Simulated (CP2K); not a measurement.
# CHF3O3S (triflic acid) at B3LYP/6-31G(d) (spherical functions)

Aim: the energy change on altering one bond length of CHF3O3S (triflic acid) at B3LYP/6-31G* (spherical functions), from 2 runs. 

The calculation is run with CP2K 2026.2.

4 further runs of the same task are left out: 4 set aside as unsound or not needed.

## Step 1: The structure to begin with

The species is CHF3O3S (9 atoms), meant as a singlet with charge 0. SMILES: `O=S(=O)(O)C(F)(F)F`. Geometry: relaxed at PBE0-D4/def2-TZVP. This is one conformer, not always the lowest.

Bond lengths: O1–S2 1.422 Å, S2–O3 1.414 Å, S2–O4 1.577 Å, S2–C5 1.848 Å, C5–F6 1.327 Å, C5–F7 1.320 Å, C5–F8 1.319 Å, O4–H9 0.968 Å. Some angles: O1–S2–O3 123.8°, O1–S2–O4 109.3°, O1–S2–C5 106.8°, O3–S2–O4 107.4°, O3–S2–C5 107.2°, O4–S2–C5 99.5°, S2–C5–F6 109.4°, S2–C5–F7 108.8°, S2–C5–F8 110.4°, F6–C5–F7 109.4°.

## Step 2: A single-point energy at B3LYP/6-31G(d) (spherical functions)

run.inp reads:

```
&GLOBAL
    PROJECT run
    RUN_TYPE ENERGY
    PRINT_LEVEL MEDIUM
&END

&FORCE_EVAL
    METHOD QS
    &DFT
        BASIS_SET_FILE_NAME ./6_31gs.basis
        POTENTIAL_FILE_NAME POTENTIAL
        &QS
            METHOD GAPW
            EPS_DEFAULT 1.0E-10
        &END
        &MGRID
            CUTOFF 280
            REL_CUTOFF 50
            NGRIDS 4
        &END
        &POISSON
            PERIODIC NONE
            POISSON_SOLVER MULTIPOLE
        &END
        &SCF
            SCF_GUESS ATOMIC
            EPS_SCF 1.0E-07
            MAX_SCF 100
            ADDED_MOS 3
            &DIAGONALIZATION
                ALGORITHM STANDARD
            &END
            &MIXING
                METHOD DIRECT_P_MIXING
                ALPHA 0.4
            &END
        &END
        &XC
            &XC_FUNCTIONAL
                &HYB_GGA_XC_B3LYP
                &END
            &END
            &HF
                FRACTION 0.2
                &SCREENING
                    EPS_SCHWARZ 1.0E-10
                &END
                &MEMORY
                    MAX_MEMORY 1050
                &END
            &END
        &END
        &PRINT
            &MOMENTS
                PERIODIC F
                REFERENCE COM
                MAX_MOMENT 1
            &END
            &MO ON
                ENERGIES T
                OCCUPATION_NUMBERS T
                NDIGITS 6
                &EACH
                    QS_SCF 0
                &END
                ADD_LAST NUMERIC
            &END
            &LOWDIN ON
            &END
            &HIRSHFELD OFF
            &END
            &MO_MOLDEN ON
                NDIGITS 8
            &END
        &END
    &END
    &SUBSYS
        &CELL
            ABC 9.6 10.6 10.5
            PERIODIC NONE
        &END
        &COORD
            SCALED T
            O    0.63457344   0.44680047   0.57382857
            S    0.51328281   0.42820896   0.49846000
            O    0.49723906   0.32833066   0.41042762
            O    0.38086198   0.42830236   0.58738857
            C    0.48251510   0.57685708   0.41087905
            F    0.47421406   0.67166934   0.49310857
            F    0.58785365   0.59642217   0.33256667
            F    0.36542656   0.56997972   0.34544476
            H    0.40373385   0.46867500   0.66743333
        &END
        &KIND O
            BASIS_SET 6-31Gs
            POTENTIAL ALL
            LEBEDEV_GRID 194
            RADIAL_GRID 100
        &END
        &KIND S
            BASIS_SET 6-31Gs
            POTENTIAL ALL
            LEBEDEV_GRID 194
            RADIAL_GRID 100
        &END
        &KIND C
            BASIS_SET 6-31Gs
            POTENTIAL ALL
            LEBEDEV_GRID 194
            RADIAL_GRID 100
        &END
        &KIND F
            BASIS_SET 6-31Gs
            POTENTIAL ALL
            LEBEDEV_GRID 194
            RADIAL_GRID 100
        &END
        &KIND H
            BASIS_SET 6-31Gs
            POTENTIAL ALL
            LEBEDEV_GRID 194
            RADIAL_GRID 100
        &END
    &END
&END
```

On the command line:

```sh
OMP_NUM_THREADS=1 cp2k.psmp -i run.inp -o run.out
```

The log of the run:

```text
CP2K| version string:                                       CP2K version 2026.2
[...]
 GLOBAL| Method name                                                        CP2K
[...]
 GLOBAL| Run type                                                         ENERGY
[...]
 DFT| Spin restricted Kohn-Sham (RKS) calculation                            RKS
 DFT| Multiplicity                                                             1
[...]
 DFT| Charge                                                                   0
[...]
 FUNCTIONAL| HYB_GGA_XC_B3LYP:
[...]
 QS| Method:                                                                GAPW
[...]
 QS| Density cutoff [a.u.]:                                                140.0
[...]
 QS| Relative density cutoff [a.u.]:                                        25.0
[...]
                             - Atoms:                                          9
[...]
                             - Spherical basis functions:                    118
[...]
 Number of electrons:                                                         74
[...]
     1 P_Mix/Diag. 0.40E+00   13.5     0.49872835      -964.0686841089 -9.64E+02
[...]
    17 DIIS/Diag.  0.17E-06    2.6     0.00000006      -961.9854723625  1.02E-12
  *** SCF run converged in    17 steps ***
[...]
  Overlap energy of the core charge distribution:               0.00000391808392
  Self energy of the core charge distribution:               -734.88724244476089
  Core Hamiltonian energy:                                   -267.59580211391682
  Hartree energy:                                             169.86525668351283
  Exchange-correlation energy:                                -21.63060373710186
  Hartree-Fock Exchange energy:                               -17.12498485399272
[...]
                     Mulliken Population Analysis
 #  Atom  Element  Kind  Atomic population                           Net charge
       1     O        1          8.479452                             -0.479452
       2     S        2         14.839058                              1.160942
       3     O        1          8.448394                             -0.448394
       4     O        1          8.619615                             -0.619615
       5     C        3          5.319892                              0.680108
       6     F        4          9.263796                             -0.263796
       7     F        4          9.246675                             -0.246675
       8     F        4          9.245548                             -0.245548
       9     H        5          0.537570                              0.462430
 # Total charge                             74.000000                 -0.000000
[...]
  Dipole moment [Debye]
    X= -0.1326456E+01 Y=  0.1954925E+01 Z=  0.1784671E+01  Total=      2.9607884
 ENERGY| Total FORCE_EVAL ( QS ) energy [hartree]           -961.985472362493852
[...]
```

Wall time 61 s (1 thread of Intel Xeon at 2.70GHz, shared host); peak memory 0.72 GiB.

## Step 3: The distorted shape

molecule.xyz reads:

```xyz
9

O      1.551503    -1.054580     1.261625
S      0.387113    -1.251650     0.470255
O      0.233093    -2.310360    -0.454085
O     -0.884127    -1.250660     1.404005
C      0.003130     0.796730    -0.725230
F     -0.076560     1.801740     0.138180
F      1.014380     1.004120    -1.547510
F     -1.120920     0.723830    -1.412290
H     -0.664557    -0.822710     2.244475
```

mol.inp reads:

```
&GLOBAL
   PROJECT mol
   RUN_TYPE ENERGY
   PRINT_LEVEL MEDIUM
&END GLOBAL
&FORCE_EVAL
   METHOD QS
   &DFT
      BASIS_SET_FILE_NAME ./6_31gs.basis
      POTENTIAL_FILE_NAME POTENTIAL
      &QS
         METHOD GAPW
         EPS_DEFAULT 1.0E-10
      &END QS
      &MGRID
         CUTOFF 280
         REL_CUTOFF 50
         NGRIDS 4
      &END MGRID
      &POISSON
         PERIODIC NONE
         POISSON_SOLVER MULTIPOLE
      &END POISSON
      &SCF
         SCF_GUESS ATOMIC
         EPS_SCF 1.0E-07
         MAX_SCF 80
         ADDED_MOS 5
         &DIAGONALIZATION
            ALGORITHM STANDARD
         &END DIAGONALIZATION
         &MIXING
            METHOD DIRECT_P_MIXING
            ALPHA 0.4
         &END MIXING
      &END SCF
      &XC
         &XC_FUNCTIONAL
            &HYB_GGA_XC_B3LYP
            &END HYB_GGA_XC_B3LYP
         &END XC_FUNCTIONAL
         &HF
            FRACTION 0.2
            &SCREENING
               EPS_SCHWARZ 1.0E-10
            &END SCREENING
            &MEMORY
               MAX_MEMORY 1050
            &END MEMORY
         &END HF
      &END XC
      &PRINT
         &MOMENTS
            PERIODIC F
            REFERENCE COM
            MAX_MOMENT 1
         &END MOMENTS
         &MO ON
            ENERGIES T
            OCCUPATION_NUMBERS T
            NDIGITS 6
            &EACH
               QS_SCF 0
            &END EACH
            ADD_LAST NUMERIC
         &END MO
         &LOWDIN ON
         &END LOWDIN
         &HIRSHFELD OFF
         &END HIRSHFELD
      &END PRINT
   &END DFT
   &SUBSYS
      &CELL
         ABC 9.7 11.1 10.8
         PERIODIC NONE
      &END CELL
      &TOPOLOGY
         COORD_FILE_NAME molecule.xyz
         COORD_FILE_FORMAT XYZ
         &CENTER_COORDINATES
         &END CENTER_COORDINATES
      &END TOPOLOGY
      &KIND O
         BASIS_SET 6-31Gs
         POTENTIAL ALL
         LEBEDEV_GRID 194
         RADIAL_GRID 100
      &END KIND
      &KIND S
         BASIS_SET 6-31Gs
         POTENTIAL ALL
         LEBEDEV_GRID 194
         RADIAL_GRID 100
      &END KIND
      &KIND C
         BASIS_SET 6-31Gs
         POTENTIAL ALL
         LEBEDEV_GRID 194
         RADIAL_GRID 100
      &END KIND
      &KIND F
         BASIS_SET 6-31Gs
         POTENTIAL ALL
         LEBEDEV_GRID 194
         RADIAL_GRID 100
      &END KIND
      &KIND H
         BASIS_SET 6-31Gs
         POTENTIAL ALL
         LEBEDEV_GRID 194
         RADIAL_GRID 100
      &END KIND
   &END SUBSYS
&END FORCE_EVAL
```

On the command line:

```sh
OMP_NUM_THREADS=1 cp2k.psmp -i mol.inp > mol.out 2>&1
```

The log of the run:

```text
CP2K| version string:                                       CP2K version 2026.2
[...]
 GLOBAL| Method name                                                        CP2K
[...]
 GLOBAL| Run type                                                         ENERGY
[...]
 DFT| Spin restricted Kohn-Sham (RKS) calculation                            RKS
 DFT| Multiplicity                                                             1
[...]
 DFT| Charge                                                                   0
[...]
 FUNCTIONAL| HYB_GGA_XC_B3LYP:
[...]
 QS| Method:                                                                GAPW
[...]
 QS| Density cutoff [a.u.]:                                                140.0
[...]
 QS| Relative density cutoff [a.u.]:                                        25.0
[...]
                             - Atoms:                                          9
[...]
                             - Spherical basis functions:                    118
[...]
 Number of electrons:                                                         74
[...]
     1 P_Mix/Diag. 0.40E+00   11.4     0.49800500      -963.7849692420 -9.64E+02
[...]
    17 DIIS/Diag.  0.10E-06    3.1     0.00000003      -961.9427872356 -2.39E-12
  *** SCF run converged in    17 steps ***
[...]
  Overlap energy of the core charge distribution:               0.00000391372440
  Self energy of the core charge distribution:               -734.88724244476089
  Core Hamiltonian energy:                                   -267.91665275811306
  Hartree energy:                                             170.15599719724651
  Exchange-correlation energy:                                -21.54492419217891
  Hartree-Fock Exchange energy:                               -17.09204704495219
[...]
                     Mulliken Population Analysis
 #  Atom  Element  Kind  Atomic population                           Net charge
       1     O        1          8.471149                             -0.471149
       2     S        2         14.911309                              1.088691
       3     O        1          8.437656                             -0.437656
       4     O        1          8.606322                             -0.606322
       5     C        3          5.322030                              0.677970
       6     F        4          9.247111                             -0.247111
       7     F        4          9.231711                             -0.231711
       8     F        4          9.232419                             -0.232419
       9     H        5          0.540293                              0.459707
 # Total charge                             74.000000                 -0.000000
[...]
  Dipole moment [Debye]
    X= -0.1268928E+01 Y=  0.1825895E+01 Z=  0.1838680E+01  Total=      2.8852753
 ENERGY| Total FORCE_EVAL ( QS ) energy [hartree]           -961.942787235603078
[...]
```

Wall time 61 s (1 thread of Intel Xeon at 2.70GHz, shared host); peak memory 0.81 GiB.

## Step 4: What came out

At B3LYP/6-31G* (spherical functions):

| quantity | value |
| --- | --- |
| first shape: total energy | -961.98547 Eh |
| first shape: dipole moment | 2.96 D |
| first shape: HOMO energy | -9.39 eV |
| first shape: LUMO energy | 0.48 eV |
| first shape: HOMO–LUMO gap | 9.87 eV |
| distorted shape: total energy | -961.94279 Eh |
| distorted shape: dipole moment | 2.89 D |
| distorted shape: HOMO energy | -8.12 eV |
| distorted shape: LUMO energy | -2.60 eV |
| distorted shape: HOMO–LUMO gap | 5.53 eV |
| energy change with the S2–C5 bond stretched from 1.848 to 2.403 Å | 1.162 eV |

**Reading.** With the S2–C5 bond stretched from 1.848 to 2.403 Å the energy rises by 1.16 eV (27 kcal/mol). The first shape isn't relaxed at this level, so the change isn't measured from a minimum.
